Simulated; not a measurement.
**B3LYP/def2-SVP run of C2H4AlCl (SMILES C=[CH][AlH][Cl])**

What is the vertical singlet–triplet gap of C2H4AlCl at B3LYP/def2-SVP? 

The calculation is run with an electronic-structure code.

55 further runs of the same task are left out: 55 set aside as unsound or not needed. Runs told in other sessions of the task aren't counted.

## (1) Starting point

C2H4AlCl has 8 atoms, charge 0, and is taken as a singlet. SMILES: `C=[CH][AlH][Cl]`. The shape is that of a PBE0-D4/def2-TZVP optimisation. This is one conformer, not always the lowest.

Bond lengths: C1–C2 1.335 Å, C2–Al3 1.929 Å, Al3–Cl4 2.104 Å, C1–H5 1.088 Å, C1–H6 1.088 Å, C2–H7 1.090 Å, Al3–H8 1.576 Å. Angles: C1–C2–Al3 121.5°, C2–Al3–Cl4 116.6°, C1–C2–H7 117.1°, Al3–C2–H7 121.4°, C2–C1–H5 121.8°, C2–C1–H6 122.6°, C2–Al3–H8 125.7°, Cl4–Al3–H8 117.6°, H5–C1–H6 115.6°.

## (2) A single-point energy at B3LYP/def2-SVP

job.yaml reads:

```yaml
crystal:
  periodic: [false, false, false]
  atoms:
    - symbol: C
      position_ang: [-0.360500, 1.303800, -0.310600]
    - symbol: C
      position_ang: [0.455600, 0.478900, 0.350300]
    - symbol: Al
      position_ang: [0.279600, -1.437300, 0.212700]
    - symbol: Cl
      position_ang: [-1.264200, -2.156100, -1.022900]
    - symbol: H
      position_ang: [-1.156200, 0.930300, -0.951000]
    - symbol: H
      position_ang: [-0.276800, 2.387000, -0.246600]
    - symbol: H
      position_ang: [1.226800, 0.936000, 0.970800]
    - symbol: H
      position_ang: [1.187800, -2.499800, 0.941600]
basis:
  gaussian: {orbitals: def2-SVP}
output: {orbitals: {seedname: orbitals}}
accuracy: high
hamiltonian: {xc: {name: B3LYP}}
```

Run with:

```bash
dft run job.yaml --threads 1 --pin off --max-ram 3480MiB --events-out events.jsonl --progress --plain --runs-dir runs
```

The log of the run:

```text
Warning: RAYON_NUM_THREADS=1 ignored (pool sized by the plan → 1); use --threads N
Functional definition: B3LYP
  name "B3LYP"
  parameter a0 = 0.2
  parameter ax = 0.72
  parameter ac = 0.81
  exchange = (1 - a0 - ax)*slater_x + ax*b88_x + a0*exact_x
  correlation = (1 - ac)*vwn_rpa_c + ac*lyp_c
1846 factors; integrals over basis functions are off by at most 6.7e-9 eV
mean field evaluation 1: about -21247.6112 eV, gradient 4.5e1 eV
mean field evaluation 2: about -21241.9084 eV, gradient 6.2e1 eV
mean field evaluation 4: about -21253.2155 eV, gradient 3.6e0 eV
mean field evaluation 8: about -21253.3635 eV, gradient 5.4e-1 eV
mean field evaluation 16: about -21253.3645 eV, gradient 3.3e-5 eV
mean field -21253.36450447 eV, -781.0467394914 hartree, gradient 8.6e-8 eV, S^2 0.000000; 0 other end points of the search recorded, 0 dependent functions left out
reference -21253.36454576 eV, -781.0467410088 hartree; 23, 23 occupied and 61, 61 virtual orbitals, 1846 factors
Total energy: -21253.36454576 eV, -781.0467410088 hartree
```

Run time: 11 s. Hardware: 1 thread of Arm Neoverse N1, shared host; peak memory 0.27 GiB.

## (3) The triplet at the same level

run.yaml reads:

```yaml
crystal:
  periodic: [false, false, false]
  atoms:
    - symbol: C
      position_ang: [-0.360500, 1.303800, -0.310600]
    - symbol: C
      position_ang: [0.455600, 0.478900, 0.350300]
    - symbol: Al
      position_ang: [0.279600, -1.437300, 0.212700]
    - symbol: Cl
      position_ang: [-1.264200, -2.156100, -1.022900]
    - symbol: H
      position_ang: [-1.156200, 0.930300, -0.951000]
    - symbol: H
      position_ang: [-0.276800, 2.387000, -0.246600]
    - symbol: H
      position_ang: [1.226800, 0.936000, 0.970800]
    - symbol: H
      position_ang: [1.187800, -2.499800, 0.941600]
basis:
  gaussian:
    orbitals: def2-SVP
magnetization:
  spin_polarized: true
  initial_magnetization: 2
hamiltonian:
  xc: {name: B3LYP}
accuracy: high
output: {orbitals: {seedname: orbitals}}
```

Run with:

```bash
dft run run.yaml --threads 1 --pin off --max-ram 3480MiB --events-out events.jsonl --progress --plain --runs-dir runs
```

The log of the run, cut to the lines that bear on the results:

```text
Warning: RAYON_NUM_THREADS=1 ignored (pool sized by the plan → 1); use --threads N
[... 7 set-up lines as earlier in the session ...]
1846 factors; integrals over basis functions are off by at most 6.7e-9 eV
mean field evaluation 1: about -21231.4232 eV, gradient 4.8e1 eV
mean field evaluation 2: about -21109.5227 eV, gradient 1.2e2 eV
mean field evaluation 4: about -21248.5943 eV, gradient 8.6e0 eV
mean field evaluation 8: about -21249.3172 eV, gradient 5.8e-1 eV
mean field evaluation 16: about -21249.3198 eV, gradient 5.6e-4 eV
mean field evaluation 32: about -21249.3198 eV, gradient 9.7e-9 eV
mean field -21249.31979939 eV, -780.8980993214 hartree, gradient 9.9e-9 eV, S^2 2.004836; 2 other end points of the search recorded, 0 dependent functions left out
reference -21249.31984033 eV, -780.8981008260 hartree; 24, 22 occupied and 60, 62 virtual orbitals, 1846 factors
Total energy: -21249.31984033 eV, -780.8981008260 hartree
```

It took 28 s on 1 thread of Arm Neoverse N1, shared host; peak memory 0.4 GiB.

## (4) Summary of results

Level: B3LYP/def2-SVP.

```
                                        quantity          value
                           singlet: total energy  -781.04674 Eh
                            singlet: HOMO energy       -7.93 eV
                            singlet: LUMO energy       -1.74 eV
                          singlet: HOMO–LUMO gap        6.19 eV
                           triplet: total energy  -780.89810 Eh
     triplet: HOMO energy (highest over α and β)       -4.12 eV
                                   triplet: ⟨S²⟩          2.005
vertical energy of the triplet above the singlet       4.045 eV
```

In words: At this shape the triplet lies 4.04 eV (93 kcal/mol) above the singlet.
